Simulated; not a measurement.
# B2As3: a trial structure relaxed

Aim: relax B2As3 from this start, Ga3Ni2 type (P-3m1, No. 164), and see where it ends.

Program: an electronic-structure code. Level of theory: DFT PBE, scalar-relativistic, plane waves, PAW. These are calculated values, not measurements.

**1. Starting point**

It takes space group P-3m1 (No. 164, trigonal). The conventional cell has a = 4.105 Å, b = 4.105 Å, c = 4.957 Å, α = 90.00°, β = 90.00°, γ = 120.00°. B (site symmetry 3m) has 8 As at 2.41 to 2.65 Å and 3 B at 2.74 Å as nearest neighbours. Around As (site symmetry -3m) lie 6 B at 2.47 Å. As (site symmetry 3m) has 5 B at 2.41 to 2.65 Å and 3 As at 2.67 Å as nearest neighbours.

Coordinates:

```cif
data_structure
_symmetry_space_group_name_H-M 'P-3m1'
_symmetry_Int_Tables_number 164
_cell_length_a 4.1054
_cell_length_b 4.1054
_cell_length_c 4.9569
_cell_angle_alpha 90.000
_cell_angle_beta 90.000
_cell_angle_gamma 120.000
_cell_volume 72.35
loop_
_atom_site_label
_atom_site_type_symbol
_atom_site_symmetry_multiplicity
_atom_site_Wyckoff_symbol
_atom_site_fract_x
_atom_site_fract_y
_atom_site_fract_z
_atom_site_occupancy
B1 B 2 d 0.33333 0.66667 0.13800 1
As1 As 1 a 0.00000 0.00000 0.00000 1
As2 As 2 d 0.33333 0.66667 0.62500 1
```

**2. Probe: one point at the start**

Contents of input.yaml:

```yaml
crystal:
  lattice:
    - [4.1054018145, 0.0, 0.0]
    - [-2.0527009072, 3.555382264, 0.0]
    - [0.0, 0.0, 4.9568940903]
  atoms:
    - { symbol: B, position: [0.3333333333, 0.6666666667, 0.138] }
    - { symbol: B, position: [0.6666666667, 0.3333333333, 0.862] }
    - { symbol: As, position: [0.0, 0.0, 0.0] }
    - { symbol: As, position: [0.3333333333, 0.6666666667, 0.625] }
    - { symbol: As, position: [0.6666666667, 0.3333333333, 0.375] }
basis:
  ecutwfc: 420
kpoints:
  mp_grid: { grid: [6, 6, 4] }
hamiltonian:
  xc: pbe
scf:
  occupations: { method: gaussian, width: 0.1 }
  lower_state_search: "off"
output:
  forces: true
  stress: true
  eigenvalues: true
```

On the command line:

```sh
dft run input.yaml --threads 1 --pin off --max-ram 2560MiB --backend cpu --events-out ev --progress --plain --runs-dir out
```

The program printed, cut to the lines that bear on the results:

```text
Warning: RAYON_NUM_THREADS=1 ignored (pool sized by the plan → 1); use --threads N
[...]
Pseudopotentials: kind: paw
Pseudopotential: B, paw, valence charge 3, recommended cutoff 420 eV (normal), B.paw
Pseudopotential: As, paw, valence charge 15, recommended cutoff 420 eV (normal), As.paw
Functional definition: PBE
[...]
Crystal: 5 atoms, lattice volume = 72.352 Å³
Basis set: ecut = 420 eV, 1397 PW (Γ), exchange–correlation on 60×60×72 points (8 copies of the dense FFT grid, shifted against one another)
Bands: 31, of which v1, the nominal top of the filled ones, is band 26 counted from 1 (25 counted from 0)
Symmetry: 12 space group operations
Space group: P-3m1 (ITA 164), of the structure as read, at distance tolerance 4.2e-5 Å
k-points: 24 of 144
[...]
SCF iter   1: F=—  HF=-14873.691363 eV  |F-HF|=—  |Δ(HF+E_count)|=         —  Δρ=3.18e-3  dr2=9.64e-3  ethr=1.77e-3  ⟨swp⟩=5.5  Hψ=2906  notcnv=0
[...]
SCF iter   7: F=-14873.689244 eV  HF=-14873.689244 eV  |F-HF|=5.04e-9  |Δ(HF+E_count)|=   1.50e-8  Δρ=4.39e-6  dr2=2.80e-8  ethr=1.96e-10  ⟨swp⟩=6.0  Hψ=2691  notcnv=0
[...]
SCF converged after 7 iterations
Free energy (F): -14873.689244 eV
[...]
E sigma→0 (E₀):  -14873.680448 eV
Entropy (-TS):   -0.017592 eV (-3.518 meV/atom)
Fermi energy:    11.978733 eV
[...]
--- Forces (eV/Å), atoms counted from 1 ---
  atom   1  B     -0.00000000    -0.00000000     0.27010486
  atom   2  B      0.00000000     0.00000000    -0.27010486
  atom   3  As     0.00000000     0.00000000     0.00000000
  atom   4  As     0.00000000    -0.00000000    -0.22946931
  atom   5  As    -0.00000000     0.00000000     0.22946931
[...]
--- Stress (GPa, compression-positive) ---
        1.204711       0.000000       0.000000
        0.000000       1.204711      -0.000000
        0.000000       0.000000       4.910924
  P = ⅓ Tr σ = 2.4401 GPa (24.401 kbar)
--- Band table (eV; the first three rows and the last of 24) ---
[...]
```

Run time: 3 s. Hardware: 1 thread of Arm Neoverse V2, shared host; peak memory 0.33 GiB.

Read-out: pressure 2.4 GPa, largest force 0.27 eV/Å, gap on this mesh none (metal). The gap decides the next run's mesh: 12×12×8 points.

**3. The relaxation**

input.yaml: that of step 2 with these lines changed.

```diff
@@ -14,3 +14,3 @@
 kpoints:
-  mp_grid: { grid: [6, 6, 4] }
+  mp_grid: { grid: [12, 12, 8] }
 hamiltonian:
@@ -19,3 +19,2 @@
   occupations: { method: gaussian, width: 0.1 }
-  lower_state_search: "off"
 output:
@@ -24 +23,6 @@
   eigenvalues: true
+relax:
+  adjacent_minimum: "off"
+  f_tol: 0.01
+  max_steps: 80
+  cell: { stress_tol: 0.05 }
```

On the command line:

```sh
dft run input.yaml --threads 1 --pin off --max-ram 2560MiB --backend cpu --events-out ev --progress --plain --runs-dir out
```

The program printed:

```text
Warning: RAYON_NUM_THREADS=1 ignored (pool sized by the plan → 1); use --threads N
Engine: dft, aarch64-unknown-linux-gnu
[... 4 set-up lines as earlier in the session ...]
  parameter kappa = 0.804
  parameter beta = 0.06672455060314922
  exchange = pbe_x(kappa = kappa, mu = beta*pi^2/3)
  correlation = pbe_c(beta = beta)
Crystal: 5 atoms, lattice volume = 72.352 Å³
Basis set: ecut = 420 eV, 1397 PW (Γ), exchange–correlation on 60×60×72 points (8 copies of the dense FFT grid, shifted against one another)
Bands: 31, of which v1, the nominal top of the filled ones, is band 26 counted from 1 (25 counted from 0)
[... 2 set-up lines as earlier in the session ...]
k-points: 131 of 1152
Non-local potential: B, projectors of the file, l = 0: 2, l = 1: 2, l = 2: 1
Non-local potential: As, projectors of the file, l = 0: 2, l = 1: 2, l = 2: 3, l = 3: 1
PAW form: soft (Blöchl's): semilocal exchange-correlation on the pseudo side does not see the compensation charge
PAW one-centre angular grid: B, 110 points (default); XC on 64 Gauss nodes
PAW one-centre angular grid: As, 590 points (default); XC on 64 Gauss nodes
Initial density: superposition of atomic densities (neutral atoms: chi_scale 0, normalization atom), corrected by the library's trained network
Initial wavefunctions: pseudopotential atomic-orbital guess
Functional: x = pbe(κ = 0.804, μ = 0.2195149727645171), c = pbe(β = 0.06672455060314922)
SCF iter   1: F=—  HF=-14873.772211 eV  |F-HF|=—  |Δ(HF+E_count)|=         —  Δρ=3.02e-3  dr2=6.65e-3  ethr=1.77e-3  ⟨swp⟩=5.4  Hψ=15829  notcnv=0
preconditioner: auto → Kerker (q_TF=auto, 2.574 Å⁻¹)  [metal: Δε(μ)=0.020 eV  Ē_g=8.542 eV  σ=0.100 eV  W_gap=0.11  n_scr=22 (ndim 8)  ℏωp=20.0 eV  f_vac=0.003  D(μ)=2.45/eV (n_scr^D=20)]
SCF iter   2: F=—  HF=-14873.771012 eV  |F-HF|=—  |Δ(HF+E_count)|=   1.20e-3  Δρ=1.69e-3  dr2=1.90e-3  ethr=1.30e-5  ⟨swp⟩=2.0  Hψ=8460  notcnv=0
SCF iter   3: F=—  HF=-14873.770943 eV  |F-HF|=—  |Δ(HF+E_count)|=   6.90e-5  Δρ=4.25e-4  dr2=1.57e-4  ethr=3.72e-6  ⟨swp⟩=2.8  Hψ=7359  notcnv=0
SCF iter   4: F=—  HF=-14873.770832 eV  |F-HF|=—  |Δ(HF+E_count)|=   1.11e-4  Δρ=1.56e-4  dr2=1.80e-5  ethr=3.07e-7  ⟨swp⟩=2.0  Hψ=7311  notcnv=0
SCF iter   5: F=—  HF=-14873.770839 eV  |F-HF|=—  |Δ(HF+E_count)|=   6.26e-6  Δρ=3.89e-5  dr2=8.92e-7  ethr=3.54e-8  ⟨swp⟩=2.0  Hψ=7311  notcnv=0
SCF iter   6: F=-14873.770838 eV  HF=-14873.770838 eV  |F-HF|=5.96e-8  |Δ(HF+E_count)|=   9.44e-7  Δρ=1.00e-5  dr2=7.36e-8  ethr=1.96e-10  ⟨swp⟩=7.3  Hψ=19667  notcnv=0
SCF 1 converged in 6 iterations: F = -14873.770838 eV  dr2 = 7.36e-8
relax step   1: F+E_penalty+E_count = -14873.77083756 eV  Δ(F+E_penalty+E_count) = +0.000e0 eV  max|allowed force component| = 3.486e-1 eV/Å  Δτ_max = 0.0000 Å  P = +2.689 GPa  Ω = 72.352 Å³  (6 SCF iters, dr2 threshold 1.00e-7 eV, accepted)
[... from here on, the SCF cycles and remarks between the steps are left out ...]
relax step   2: F+E_penalty+E_count = -14873.85644947 eV  Δ(F+E_penalty+E_count) = -8.561e-2 eV  max|allowed force component| = 6.137e-1 eV/Å  Δτ_max = 0.0520 Å  P = -0.447 GPa  Ω = 74.843 Å³  energy of the carried Pulay correction = -1.045e-3 eV  (6 SCF iters, dr2 threshold 5.00e-7 eV, accepted)
relax step   3: F+E_penalty+E_count = -14874.03716297 eV  Δ(F+E_penalty+E_count) = -1.807e-1 eV  max|allowed force component| = 9.007e-1 eV/Å  Δτ_max = 0.1245 Å  P = -5.616 GPa  Ω = 79.831 Å³  energy of the carried Pulay correction = -3.034e-3 eV  (8 SCF iters, dr2 threshold 5.00e-7 eV, accepted)
relax step   4: F+E_penalty+E_count = -14874.19165499 eV  Δ(F+E_penalty+E_count) = -1.545e-1 eV  max|allowed force component| = 7.107e-1 eV/Å  Δτ_max = 0.1585 Å  P = -8.958 GPa  Ω = 84.206 Å³  energy of the carried Pulay correction = -4.675e-3 eV  (8 SCF iters, dr2 threshold 5.00e-7 eV, accepted)
relax step   5: F+E_penalty+E_count = -14874.61824834 eV  Δ(F+E_penalty+E_count) = -4.266e-1 eV  max|allowed force component| = 7.732e-1 eV/Å  Δτ_max = 0.2000 Å  P = -8.865 GPa  Ω = 83.778 Å³  energy of the carried Pulay correction = -4.519e-3 eV  (8 SCF iters, dr2 threshold 5.00e-7 eV, accepted)
relax step   6: F+E_penalty+E_count = -14875.13113036 eV  Δ(F+E_penalty+E_count) = -5.129e-1 eV  max|allowed force component| = 3.382e-1 eV/Å  Δτ_max = 0.1933 Å  P = -2.884 GPa  Ω = 77.250 Å³  energy of the carried Pulay correction = -2.021e-3 eV  (9 SCF iters, dr2 threshold 5.00e-7 eV, accepted)
relax step   7: F+E_penalty+E_count = -14875.28478155 eV  Δ(F+E_penalty+E_count) = -1.537e-1 eV  max|allowed force component| = 7.627e-2 eV/Å  Δτ_max = 0.1200 Å  P = +2.853 GPa  Ω = 71.736 Å³  energy of the carried Pulay correction = +2.639e-4 eV  (9 SCF iters, dr2 threshold 5.00e-7 eV, accepted)
relax step   8: F+E_penalty+E_count = -14875.44481336 eV  Δ(F+E_penalty+E_count) = -1.600e-1 eV  max|allowed force component| = 1.850e-1 eV/Å  Δτ_max = 0.0232 Å  P = +3.565 GPa  Ω = 71.043 Å³  energy of the carried Pulay correction = +5.635e-4 eV  (7 SCF iters, dr2 threshold 5.00e-7 eV, accepted)
relax step   9: F+E_penalty+E_count = -14875.63365104 eV  Δ(F+E_penalty+E_count) = -1.888e-1 eV  max|allowed force component| = 4.607e-1 eV/Å  Δτ_max = 0.0390 Å  P = +4.031 GPa  Ω = 70.633 Å³  energy of the carried Pulay correction = +7.422e-4 eV  (7 SCF iters, dr2 threshold 5.00e-7 eV, accepted)
relax step  10: F+E_penalty+E_count = -14875.98925285 eV  Δ(F+E_penalty+E_count) = -3.556e-1 eV  max|allowed force component| = 5.736e-1 eV/Å  Δτ_max = 0.1001 Å  P = +2.207 GPa  Ω = 70.269 Å³  energy of the carried Pulay correction = +9.019e-4 eV  (8 SCF iters, dr2 threshold 5.00e-7 eV, accepted)
relax step  11: F+E_penalty+E_count = -14876.39087641 eV  Δ(F+E_penalty+E_count) = -4.016e-1 eV  max|allowed force component| = 1.396e-1 eV/Å  Δτ_max = 0.1251 Å  P = +1.418 GPa  Ω = 68.379 Å³  energy of the carried Pulay correction = +1.743e-3 eV  (7 SCF iters, dr2 threshold 5.00e-7 eV, accepted)
relax step  12: F+E_penalty+E_count = -14876.50872619 eV  Δ(F+E_penalty+E_count) = -1.178e-1 eV  max|allowed force component| = 1.588e-1 eV/Å  Δτ_max = 0.0116 Å  P = +0.770 GPa  Ω = 66.855 Å³  energy of the carried Pulay correction = +2.438e-3 eV  (7 SCF iters, dr2 threshold 5.00e-7 eV, accepted)
relax step  13: F+E_penalty+E_count = -14876.50702006 eV  Δ(F+E_penalty+E_count) = +1.706e-3 eV  max|allowed force component| = 2.518e-1 eV/Å  Δτ_max = 0.0355 Å  P = +0.648 GPa  Ω = 67.729 Å³  energy of the carried Pulay correction = +2.038e-3 eV  (8 SCF iters, dr2 threshold 5.00e-7 eV, rejected (line search))
relax step  14: F+E_penalty+E_count = -14876.51500841 eV  Δ(F+E_penalty+E_count) = -6.282e-3 eV  max|allowed force component| = 6.153e-2 eV/Å  Δτ_max = 0.0118 Å  P = +0.450 GPa  Ω = 67.255 Å³  energy of the carried Pulay correction = +2.254e-3 eV  (11 SCF iters, accepted)
relax step  15: F+E_penalty+E_count = -14876.51565667 eV  Δ(F+E_penalty+E_count) = -6.483e-4 eV  max|allowed force component| = 1.430e-2 eV/Å  Δτ_max = 0.0079 Å  P = -0.350 GPa  Ω = 67.631 Å³  energy of the carried Pulay correction = +2.082e-3 eV  (6 SCF iters, dr2 threshold 5.00e-7 eV, accepted)
relax step  16: F+E_penalty+E_count = -14876.51593013 eV  Δ(F+E_penalty+E_count) = -2.735e-4 eV  max|allowed force component| = 2.437e-3 eV/Å  Δτ_max = 0.0004 Å  P = +0.021 GPa  Ω = 67.497 Å³  energy of the carried Pulay correction = +2.143e-3 eV  (4 SCF iters, dr2 threshold 5.00e-7 eV, accepted)
relax step  17: F+E_penalty+E_count = -14877.11873657 eV  Δ(F+E_penalty+E_count) = -6.028e-1 eV  max|allowed force component| = 3.267e-2 eV/Å  Δτ_max = 0.0000 Å  P = +6.990 GPa  Ω = 67.497 Å³  stress off target by 1.98e1 GPa  SCF on the basis re-selected at this cell (its energy is not comparable with the rows above)  (9 SCF iters)
relax step  18: F+E_penalty+E_count = -14877.34234384 eV  Δ(F+E_penalty+E_count) = -2.236e-1 eV  max|allowed force component| = 1.245e-1 eV/Å  Δτ_max = 0.0112 Å  P = +4.173 GPa  Ω = 69.291 Å³  energy of the carried Pulay correction = -9.674e-4 eV  (7 SCF iters, dr2 threshold 5.00e-7 eV, accepted)
relax step  19: F+E_penalty+E_count = -14877.47221501 eV  Δ(F+E_penalty+E_count) = -1.299e-1 eV  max|allowed force component| = 8.140e-2 eV/Å  Δτ_max = 0.0322 Å  P = +2.221 GPa  Ω = 71.633 Å³  energy of the carried Pulay correction = -2.187e-3 eV  (7 SCF iters, dr2 threshold 5.00e-7 eV, accepted)
relax step  20: F+E_penalty+E_count = -14877.52871522 eV  Δ(F+E_penalty+E_count) = -5.650e-2 eV  max|allowed force component| = 6.888e-2 eV/Å  Δτ_max = 0.0441 Å  P = +0.692 GPa  Ω = 74.286 Å³  energy of the carried Pulay correction = -3.519e-3 eV  (8 SCF iters, dr2 threshold 5.00e-7 eV, accepted)
relax step  21: F+E_penalty+E_count = -14877.53470003 eV  Δ(F+E_penalty+E_count) = -5.985e-3 eV  max|allowed force component| = 6.768e-2 eV/Å  Δτ_max = 0.0147 Å  P = -0.186 GPa  Ω = 75.440 Å³  energy of the carried Pulay correction = -4.085e-3 eV  (6 SCF iters, dr2 threshold 5.00e-7 eV, accepted)
relax step  22: F+E_penalty+E_count = -14877.53512922 eV  Δ(F+E_penalty+E_count) = -4.292e-4 eV  max|allowed force component| = 2.526e-2 eV/Å  Δτ_max = 0.0067 Å  P = +0.044 GPa  Ω = 75.394 Å³  energy of the carried Pulay correction = -4.063e-3 eV  (6 SCF iters, dr2 threshold 5.00e-7 eV, accepted)
relax step  23: F+E_penalty+E_count = -14877.53521018 eV  Δ(F+E_penalty+E_count) = -8.096e-5 eV  max|allowed force component| = 1.430e-2 eV/Å  Δτ_max = 0.0018 Å  P = -0.047 GPa  Ω = 75.512 Å³  energy of the carried Pulay correction = -4.120e-3 eV  (7 SCF iters, dr2 threshold 3.99e-8 eV, accepted)
relax step  24: F+E_penalty+E_count = -14877.53523092 eV  Δ(F+E_penalty+E_count) = -2.074e-5 eV  max|allowed force component| = 3.486e-4 eV/Å  Δτ_max = 0.0011 Å  P = -0.001 GPa  Ω = 75.548 Å³  energy of the carried Pulay correction = -4.137e-3 eV  (6 SCF iters, dr2 threshold 1.28e-8 eV, accepted)
relax step  25: F+E_penalty+E_count = -14877.54725525 eV  Δ(F+E_penalty+E_count) = -1.202e-2 eV  max|allowed force component| = 2.168e-3 eV/Å  Δτ_max = 0.0000 Å  P = +0.197 GPa  Ω = 75.548 Å³  stress off target by 4.57e-1 GPa  SCF on the basis re-selected at this cell (its energy is not comparable with the rows above)  (7 SCF iters)
relax step  26: F+E_penalty+E_count = -14877.54768864 eV  Δ(F+E_penalty+E_count) = -4.334e-4 eV  max|allowed force component| = 1.575e-3 eV/Å  Δτ_max = 0.0062 Å  P = +0.036 GPa  Ω = 75.963 Å³  energy of the carried Pulay correction = -2.111e-4 eV  (5 SCF iters, dr2 threshold 5.00e-7 eV, accepted)
relax step  27: F+E_penalty+E_count = -14877.54766687 eV  Δ(F+E_penalty+E_count) = +2.178e-5 eV  max|allowed force component| = 3.724e-4 eV/Å  Δτ_max = 0.0018 Å  P = +0.004 GPa  Ω = 76.072 Å³  energy of the carried Pulay correction = -2.682e-4 eV  (6 SCF iters, dr2 threshold 1.98e-8 eV, accepted)
relax step  28: F+E_penalty+E_count = -14877.54793679 eV  Δ(F+E_penalty+E_count) = -2.699e-4 eV  max|allowed force component| = 4.186e-4 eV/Å  Δτ_max = 0.0000 Å  P = +0.003 GPa  Ω = 76.072 Å³  stress off target by 7.98e-3 GPa  SCF on the basis re-selected at this cell (its energy is not comparable with the rows above)  (6 SCF iters)
basis re-selected at this cell: Δ(F+E_penalty+E_count) = -2.699e-4 eV, ΔP = -0.001 GPa vs the last step (what re-selecting the basis moved, of the pressure what is left beyond the Pulay correction that the steps carried, after the strain that the cell walked since its last selection, with what the two solves' SCF thresholds leave and, on support functions, any second-order correction that the steps lacked; it is no measure of the basis error at this ecutwfc). This SCF's stress stands 7.98e-3 GPa from its target on what of the cell is left free (relax.cell.stress_tol is 5.00e-2 GPa) and its largest allowed force component is 4.19e-4 eV/Å (relax.f_tol is 1.00e-2 eV/Å): within both
SCF converged after 6 iterations
Free energy (F): -14877.547937 eV
Harris-Foulkes:  -14877.547937 eV  (|F-HF|=1.09e-11)
Internal energy: -14877.545170 eV  (E = F + TS)
E sigma→0 (E₀):  -14877.546553 eV
Entropy (-TS):   -0.002767 eV (-0.553 meV/atom)
Fermi energy:    10.887528 eV
--- Per-component energies (eV) ---
  E_band       = -654.193715
  E_kinetic    = 400.465084
  E_local      = -5097.244708  (includes V_loc(G=0)·N_el)
  E_nonlocal   = -1987.627785
  E_hartree    = 2825.490257
  E_xc         = -300.755798
  E_vxc        = -312.576704  (∫ρ·V_xc dr)
  E_paw        = -5661.967276  (= ΣΔE_a)
  E_vpaw       = 691.809726  (= ΣTr[D̂ρ^β])
  E_aug_tail   = 0.000016  (compensation charges beyond the density's cutoff)
  E_ewald      = -5055.904959
  E_smearing   = -0.002767  (= −TS)
  E_closure    = -0.000000  (closes the sum)
  Σ components = -14877.547937   (vs F -14877.547937, Δ=0.00e0)
--- Forces (eV/Å), atoms counted from 1 ---
  atom   1  B      0.00000000     0.00000000    -0.00028216
  atom   2  B      0.00000000    -0.00000000     0.00028216
  atom   3  As     0.00000000     0.00000000     0.00000000
  atom   4  As    -0.00000000     0.00000000     0.00041865
  atom   5  As     0.00000000    -0.00000000    -0.00041865
  max |Σ_I F_I| component: 1.27e-17 eV/Å
--- Stress (GPa, compression-positive) ---
        0.001013      -0.000000      -0.000000
       -0.000000       0.001013      -0.000000
       -0.000000      -0.000000       0.007985
  P = ⅓ Tr σ = 0.0033 GPa (0.033 kbar)
--- Band table (eV; the first three rows and the last of 131) ---
  k-point 0: bands = ["-25.7444", "-25.7224", "-25.7224", "-25.6845", "-25.6845", "-24.7787", "-24.7777", "-24.7761", "-24.7761", "-24.7760", "-24.7760", "-24.7625", "-24.7625", "-24.7613", "-24.7613", "-4.4793", "-3.0638", "-1.0351", "5.0573", "6.9034", "10.4251", "10.4251", "10.5284", "10.5284", "12.2260", "12.2260", "13.0465", "14.5142", "15.0296", "15.0296", "15.2259"]
[... 3 lines left out ...]
--- Relaxed structure (25 steps of the walk, 24 accepted, 3 SCFs on fresh bases) ---
  F+E_penalty+E_count = -14877.54793679 eV   max|allowed force component| = 4.186e-4 eV/Å   (the final SCF, on the basis selected at the relaxed cell)
  cell:  # Å, volume = 76.0717 Å³
    - [3.3079499927519493, -2.3260225631558698e-11, 6.460013974771923e-17]
    - [-1.6539749963558308, 2.8647687281833676, -3.23000698734662e-17]
    - [7.799871131286914e-17, 4.1310637084912603e-32, 8.027393427114353]
  atoms:
    - { symbol: B, position: [0.33333333333333337, 0.6666666666666669, 0.19984268935642704] }
    - { symbol: B, position: [0.6666666666666666, 0.3333333333333334, 0.8001573106435728] }
    - { symbol: As, position: [1.7102594401208697e-34, 2.197811355750798e-34, 1.3954725952272417e-18] }
    - { symbol: As, position: [0.33333333333333337, 0.6666666666666669, 0.6889961387307095] }
    - { symbol: As, position: [0.6666666666666666, 0.3333333333333334, 0.31100386126929036] }
```

Run time: 8.4 min. Hardware: 1 thread of Arm Neoverse V2, shared host; peak memory 0.5 GiB.

Relaxation path:

```
step  E - E(step 1) (eV/cell)  largest force component (eV/Å)  pressure (GPa)  volume (Å³)
   1                   0.0000                          0.3486            2.69        72.35
   2                  -0.0856                          0.6137           -0.45        74.84
   3                  -0.2663                          0.9007           -5.62        79.83
   4                  -0.4208                          0.7107           -8.96        84.21
   5                  -0.8474                          0.7732           -8.86        83.78
   6                  -1.3603                          0.3382           -2.88        77.25
   7                  -1.5139                          0.0763            2.85        71.74
   8                  -1.6740                          0.1850            3.56        71.04
   9                  -1.8628                          0.4607            4.03        70.63
  10                  -2.2184                          0.5736            2.21        70.27
  11                  -2.6200                          0.1396            1.42        68.38
  12                  -2.7379                          0.1588            0.77        66.85
  13                  -2.7362                          0.2518            0.65        67.73
  14                  -2.7442                          0.0615            0.45        67.26
  15                  -2.7448                          0.0143           -0.35        67.63
  16                  -2.7451                          0.0024            0.02        67.50
  17                  -3.3479                          0.0327            6.99        67.50
  18                  -3.5715                          0.1245            4.17        69.29
  19                  -3.7014                          0.0814            2.22        71.63
  20                  -3.7579                          0.0689            0.69        74.29
  21                  -3.7639                          0.0677           -0.19        75.44
  22                  -3.7643                          0.0253            0.04        75.39
  23                  -3.7644                          0.0143           -0.05        75.51
  24                  -3.7644                          0.0003            0.00        75.55
  25                  -3.7764                          0.0022            0.20        75.55
  26                  -3.7769                          0.0016            0.04        75.96
  27                  -3.7768                          0.0004            0.00        76.07
  28                  -3.7771                          0.0004            0.00        76.07
```

Step 1 is the start. Steps 17, 25, 28 each repeat the geometry before them on a plane-wave basis chosen anew, so the energy can jump there without any move. Step 13 was tried and not accepted.

|  | before | after | change |
| --- | --- | --- | --- |
| a (Å) | 4.105 | 3.308 | -19.4 % |
| b (Å) | 4.105 | 3.308 | -19.4 % |
| c (Å) | 4.957 | 8.027 | +61.9 % |
| volume (Å³/atom) | 14.47 | 15.21 | +5.1 % |
| shortest distance (Å) | 2.414 | 2.108 | -12.7 % |
| space group (0.01 Å) | P-3m1 | P-3m1 | same |

Forces and stress were held to the start's 12 operations: a distortion of lower symmetry was not tested.

[end of part 1 of 2]
